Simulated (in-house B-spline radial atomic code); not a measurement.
# Es⁷³⁺: excited configurations in jj coupling

How much energy does it take to promote electrons of Es⁷³⁺ to other shells? Each configuration is solved by itself and compared with the reference.

The numbers are computed with in-house B-spline radial atomic code version 1 (Dirac-Hartree-Fock, average of configuration, Fermi nucleus, basis-set limit), except any that are marked as measured or tabulated.

## (1) Starting point

| Quantity | Value |
| --- | --- |
| element | einsteinium (Z = 99) |
| charge | +73 |
| electrons | 26 |
| configuration | 1s2 2s2 2p6 3s2 3p6 3d-4 3d+4 |
| Hamiltonian | Dirac-Coulomb |
| nucleus | Fermi, rms radius 5.850 fm |

In configurations, a minus sign after the shell means j = l − 1/2 and a plus sign j = l + 1/2; the count of electrons follows.

The run's settings:

```ini
Z = 99
electrons = 26.0
configuration = 1s2 2s2 2p6 3s2 3p6 3d-4 3d+4
hamiltonian = dirac
method = hf
spin_polarised = False
nucleus = fermi
rms_radius = 5.850476623640732
mass_number = 252
atomic_mass = 252.082979173
speed_of_light = 137.035999084
```

This reference run was done before. Its total energy is -28461.809786 hartree, and its levels are (the highest eight at most):

| orbital | occupation | energy (eV) | <r> (bohr) |
| --- | --- | --- | --- |
| 2s1/2 | 2 | -32292.5 | 0.05012 |
| 2p1/2 | 2 | -31414.2 | 0.04016 |
| 2p3/2 | 4 | -25805.7 | 0.05121 |
| 3s1/2 | 2 | -11957.8 | 0.1280 |
| 3p1/2 | 2 | -11585.1 | 0.1194 |
| 3p3/2 | 4 | -10157.8 | 0.1373 |
| 3d3/2 | 4 | -9628.13 | 0.1174 |
| 3d5/2 | 4 | -9345.52 | 0.1226 |

## (2) 1s2 2s2 2p6 3s2 3p-1 3p+4 3d-4 3d+4 7g+1

The settings differ from step 1 so:

```diff
@@ -2,3 +2,3 @@
 electrons = 26.0
-configuration = 1s2 2s2 2p6 3s2 3p6 3d-4 3d+4
+configuration = 1s2 2s2 2p6 3s2 3p-1 3p+4 3d-4 3d+4 7g+1
 hamiltonian = dirac
```

The program writes no log. Results of the run, from its result record (rounded, main fields):

```text
{
  "status": "converged",
  "iterations": 7,
  "energy [hartree]": {"total": -28092.4777687, "kinetic": 36988.754344, "nuclear": -68246.7577932, "coulomb": 3474.7636333, "exact_exchange": -309.237952782},
  "breit [hartree]": {"gaunt": 48.09719, "retardation": -4.70674, "frequency_dependence": -1.398253},
  "qed [hartree]": {"self_energy": 46.19316, "uehling": -13.02704, "wichmann_kroll": 0.7488673},
  "recoil [hartree]": 0.03763921,
  "total_with_corrections [hartree]": -28016.5329494,
  "orbitals [hartree, bohr; first row names the columns]": [
    ["name", "occ", "eps", "<r>"],
    ["1s1/2", 2.0, -5335.0177, 0.012196],
    ["2s1/2", 2.0, -1194.3426, 0.050074],
    ["2p1/2", 2.0, -1162.0087, 0.040163],
    ["2p3/2", 4.0, -955.93989, 0.051149],
    ["3s1/2", 2.0, -444.22819, 0.12763],
    ["3p1/2", 1.0, -431.54338, 0.11889],
    ["3p3/2", 4.0, -378.24967, 0.13671],
    ["3d3/2", 4.0, -358.9046, 0.11677],
    ["3d5/2", 4.0, -348.89018, 0.12196],
    ["7g9/2", 1.0, -56.277148, 0.8492]
  ],
  "sum_r [bohr^k]": {"-1": 689.6267, "1": 3.134591, "2": 1.112946},
  "energy_minus_base [hartree]": 369.332017,
  "energy_minus_base_with_corrections [hartree]": 368.095664
}
```

Run time: 0.43 s. Hardware: 1 thread, shared host.

energy_minus_base is the energy less that of the reference run.

## (3) 1s2 2s2 2p6 3s2 3p-1 3p+4 3d-4 3d+4 6g-1

The settings differ from step 2 so:

```diff
@@ -2,3 +2,3 @@
 electrons = 26.0
-configuration = 1s2 2s2 2p6 3s2 3p-1 3p+4 3d-4 3d+4 7g+1
+configuration = 1s2 2s2 2p6 3s2 3p-1 3p+4 3d-4 3d+4 6g-1
 hamiltonian = dirac
```

From the record:

```text
{
  "status": "converged",
  "iterations": 7,
  "energy [hartree]": {"total": -28112.9817629, "kinetic": 37009.7407018, "nuclear": -68302.2379398, "coulomb": 3488.77823872, "exact_exchange": -309.262763514},
  "breit [hartree]": {"gaunt": 48.10109, "retardation": -4.70702, "frequency_dependence": -1.398162},
  "qed [hartree]": {"self_energy": 46.19254, "uehling": -13.02702, "wichmann_kroll": 0.7488661},
  "recoil [hartree]": 0.03768439,
  "total_with_corrections [hartree]": -28037.0337883,
  "orbitals [hartree, bohr; first row names the columns]": [
    ["name", "occ", "eps", "<r>"],
    ["1s1/2", 2.0, -5334.4569, 0.012196],
    ["2s1/2", 2.0, -1193.7809, 0.050074],
    ["2p1/2", 2.0, -1161.4472, 0.040163],
    ["2p3/2", 4.0, -955.37813, 0.051149],
    ["3s1/2", 2.0, -443.66942, 0.12763],
    ["3p1/2", 1.0, -430.98737, 0.1189],
    ["3p3/2", 4.0, -377.69053, 0.13672],
    ["3d3/2", 4.0, -358.35114, 0.11678],
    ["3d5/2", 4.0, -348.32746, 0.12196],
    ["6g7/2", 1.0, -76.781192, 0.58563]
  ],
  "sum_r [bohr^k]": {"-1": 690.1871, "1": 2.871095, "2": 0.6834038},
  "energy_minus_base [hartree]": 348.828023,
  "energy_minus_base_with_corrections [hartree]": 347.594826
}
```

Wall time 0.42 s (1 thread, shared host).

## (4) 1s2 2s2 2p6 3s2 3p6 3d-1 3d+6 4d-1

The settings differ from step 3 so:

```diff
@@ -2,3 +2,3 @@
 electrons = 26.0
-configuration = 1s2 2s2 2p6 3s2 3p-1 3p+4 3d-4 3d+4 6g-1
+configuration = 1s2 2s2 2p6 3s2 3p6 3d-1 3d+6 4d-1
 hamiltonian = dirac
```

From the record:

```text
{
  "status": "converged",
  "iterations": 16,
  "energy [hartree]": {"total": -28276.8322983, "kinetic": 37301.1847071, "nuclear": -68810.5546145, "coulomb": 3551.16731576, "exact_exchange": -318.629706649},
  "breit [hartree]": {"gaunt": 48.7032, "retardation": -4.789116, "frequency_dependence": -1.388683},
  "qed [hartree]": {"self_energy": 46.39255, "uehling": -13.07363, "wichmann_kroll": 0.7521082},
  "recoil [hartree]": 0.03737278,
  "total_with_corrections [hartree]": -28200.1984943,
  "orbitals [hartree, bohr; first row names the columns]": [
    ["name", "occ", "eps", "<r>"],
    ["1s1/2", 2.0, -5330.3909, 0.012198],
    ["2s1/2", 2.0, -1191.5325, 0.050091],
    ["2p1/2", 2.0, -1158.7788, 0.040101],
    ["2p3/2", 4.0, -953.5368, 0.051189],
    ["3s1/2", 2.0, -442.12411, 0.12766],
    ["3p1/2", 2.0, -427.24793, 0.11913],
    ["3p3/2", 4.0, -376.24725, 0.13673],
    ["3d3/2", 1.0, -328.45666, 0.16855],
    ["3d5/2", 6.0, -346.58055, 0.12199],
    ["4d3/2", 1.0, -217.07005, 0.20014]
  ],
  "sum_r [bohr^k]": {"-1": 695.3223, "1": 2.550666, "2": 0.3730201},
  "energy_minus_base [hartree]": 184.977487,
  "energy_minus_base_with_corrections [hartree]": 184.43012
}
```

Wall time 0.64 s (1 thread, shared host).

## (5) Configuration 1s2 2s2 2p6 3s2 3p-1 3p+4 3d-4 3d+4 6s1

The settings differ from step 4 so:

```diff
@@ -2,3 +2,3 @@
 electrons = 26.0
-configuration = 1s2 2s2 2p6 3s2 3p6 3d-1 3d+6 4d-1
+configuration = 1s2 2s2 2p6 3s2 3p-1 3p+4 3d-4 3d+4 6s1
 hamiltonian = dirac
```

From the record:

```text
{
  "status": "converged",
  "iterations": 7,
  "energy [hartree]": {"total": -28126.5179884, "kinetic": 37041.6879298, "nuclear": -68348.0003873, "coulomb": 3489.33163237, "exact_exchange": -309.537163302},
  "breit [hartree]": {"gaunt": 48.16766, "retardation": -4.716366, "frequency_dependence": -1.397021},
  "qed [hartree]": {"self_energy": 46.26288, "uehling": -13.04736, "wichmann_kroll": 0.7499512},
  "recoil [hartree]": 0.03769892,
  "total_with_corrections [hartree]": -28050.4605434,
  "orbitals [hartree, bohr; first row names the columns]": [
    ["name", "occ", "eps", "<r>"],
    ["1s1/2", 2.0, -5334.2341, 0.012196],
    ["2s1/2", 2.0, -1193.7192, 0.050075],
    ["2p1/2", 2.0, -1161.3373, 0.040166],
    ["2p3/2", 4.0, -955.30234, 0.051153],
    ["3s1/2", 2.0, -443.74617, 0.12764],
    ["3p1/2", 1.0, -431.0309, 0.11891],
    ["3p3/2", 4.0, -377.75754, 0.13674],
    ["3d3/2", 4.0, -358.38802, 0.1168],
    ["3d5/2", 4.0, -348.37744, 0.12199],
    ["6s1/2", 1.0, -90.317788, 0.61398]
  ],
  "sum_r [bohr^k]": {"-1": 690.6499, "1": 2.89977, "2": 0.7185519},
  "energy_minus_base [hartree]": 335.291797,
  "energy_minus_base_with_corrections [hartree]": 334.16807
}
```

It took 0.36 s on 1 thread, shared host.

## (6) Run with 1s2 2s2 2p6 3s2 3p6 3d-4 3d+3 7d+1

The settings differ from step 5 so:

```diff
@@ -2,3 +2,3 @@
 electrons = 26.0
-configuration = 1s2 2s2 2p6 3s2 3p-1 3p+4 3d-4 3d+4 6s1
+configuration = 1s2 2s2 2p6 3s2 3p6 3d-4 3d+3 7d+1
 hamiltonian = dirac
```

From the record:

```text
{
  "status": "converged",
  "iterations": 7,
  "energy [hartree]": {"total": -28177.0617671, "kinetic": 37255.9180838, "nuclear": -68605.6595845, "coulomb": 3487.99515607, "exact_exchange": -315.315422481},
  "breit [hartree]": {"gaunt": 48.97067, "retardation": -4.767454, "frequency_dependence": -1.367204},
  "qed [hartree]": {"self_energy": 46.32649, "uehling": -13.07331, "wichmann_kroll": 0.7520962},
  "recoil [hartree]": 0.03728517,
  "total_with_corrections [hartree]": -28100.183193,
  "orbitals [hartree, bohr; first row names the columns]": [
    ["name", "occ", "eps", "<r>"],
    ["1s1/2", 2.0, -5332.4615, 0.012198],
    ["2s1/2", 2.0, -1193.795, 0.050098],
    ["2p1/2", 2.0, -1161.7068, 0.040147],
    ["2p3/2", 4.0, -955.27486, 0.051167],
    ["3s1/2", 2.0, -444.59835, 0.12762],
    ["3p1/2", 2.0, -431.23978, 0.11899],
    ["3p3/2", 4.0, -378.10116, 0.13677],
    ["3d3/2", 4.0, -359.48558, 0.11679],
    ["3d5/2", 3.0, -348.92005, 0.12198],
    ["7d5/2", 1.0, -58.57262, 0.90633]
  ],
  "sum_r [bohr^k]": {"-1": 693.2527, "1": 3.189304, "2": 1.220291},
  "energy_minus_base [hartree]": 284.748018,
  "energy_minus_base_with_corrections [hartree]": 284.445421
}
```

Run time: 0.38 s. Hardware: 1 thread, shared host.

## (7) 1s2 2s2 2p6 3s2 3p6 3d-3 3d+5

The settings differ from step 6 so:

```diff
@@ -2,3 +2,3 @@
 electrons = 26.0
-configuration = 1s2 2s2 2p6 3s2 3p6 3d-4 3d+3 7d+1
+configuration = 1s2 2s2 2p6 3s2 3p6 3d-3 3d+5
 hamiltonian = dirac
```

From the record:

```text
{
  "status": "converged",
  "iterations": 7,
  "energy [hartree]": {"total": -28451.6353886, "kinetic": 37505.7889375, "nuclear": -69274.6710917, "coulomb": 3640.05467568, "exact_exchange": -322.807910119},
  "breit [hartree]": {"gaunt": 49.15951, "retardation": -4.829939, "frequency_dependence": -1.37866},
  "qed [hartree]": {"self_energy": 46.34725, "uehling": -13.0687, "wichmann_kroll": 0.7518298},
  "recoil [hartree]": 0.03734766,
  "total_with_corrections [hartree]": -28374.6167495,
  "orbitals [hartree, bohr; first row names the columns]": [
    ["name", "occ", "eps", "<r>"],
    ["1s1/2", 2.0, -5325.6284, 0.012198],
    ["2s1/2", 2.0, -1187.1007, 0.050115],
    ["2p1/2", 2.0, -1154.5993, 0.040143],
    ["2p3/2", 4.0, -948.8943, 0.051213],
    ["3s1/2", 2.0, -439.56667, 0.12799],
    ["3p1/2", 2.0, -425.37785, 0.11942],
    ["3p3/2", 4.0, -373.61045, 0.13724],
    ["3d3/2", 3.0, -353.88483, 0.11735],
    ["3d5/2", 5.0, -343.63385, 0.12256]
  ],
  "sum_r [bohr^k]": {"-1": 700.0103, "1": 2.4184, "2": 0.3170897},
  "energy_minus_base [hartree]": 10.174397,
  "energy_minus_base_with_corrections [hartree]": 10.0118645
}
```

Run time: 0.39 s. Hardware: 1 thread, shared host.

## (8) All configurations in order

| net move | configuration | energy above the reference (eV) | with Breit, QED, recoil (eV) | largest <r> (bohr) |
| --- | --- | --- | --- | --- |
| 3d3/2 → 3d5/2 | 1s2 2s2 2p6 3s2 3p6 3d-3 3d+5 | 276.86 | 272.44 | 0.137 |
| 3×3d3/2 → 2×3d5/2, 4d3/2 | 1s2 2s2 2p6 3s2 3p6 3d-1 3d+6 4d-1 | 5033.49 | 5018.60 | 0.200 |
| 3d5/2 → 7d5/2 | 1s2 2s2 2p6 3s2 3p6 3d-4 3d+3 7d+1 | 7748.39 | 7740.15 | 0.906 |
| 3p1/2 → 6s | 1s2 2s2 2p6 3s2 3p-1 3p+4 3d-4 3d+4 6s1 | 9123.75 | 9093.18 | 0.614 |
| 3p1/2 → 6g7/2 | 1s2 2s2 2p6 3s2 3p-1 3p+4 3d-4 3d+4 6g-1 | 9492.09 | 9458.54 | 0.586 |
| 3p1/2 → 7g9/2 | 1s2 2s2 2p6 3s2 3p-1 3p+4 3d-4 3d+4 7g+1 | 10050.0 | 10016.4 | 0.849 |

**Reading.** The lowest of them is 3d3/2 → 3d5/2 at 276.86 eV and the highest 3p1/2 → 7g9/2 at 10050.0 eV. 1 of them lies more than 2 % above the ionisation threshold that Koopmans' theorem gives (9345.52 eV), where such states can decay by emitting an electron. Two partly filled shells share a symmetry and can mix in the average, which may lower the energy, for: 3×3d3/2 → 2×3d5/2, 4d3/2; 3d5/2 → 7d5/2. These are averages over configurations, without correlation, not spectroscopic levels.
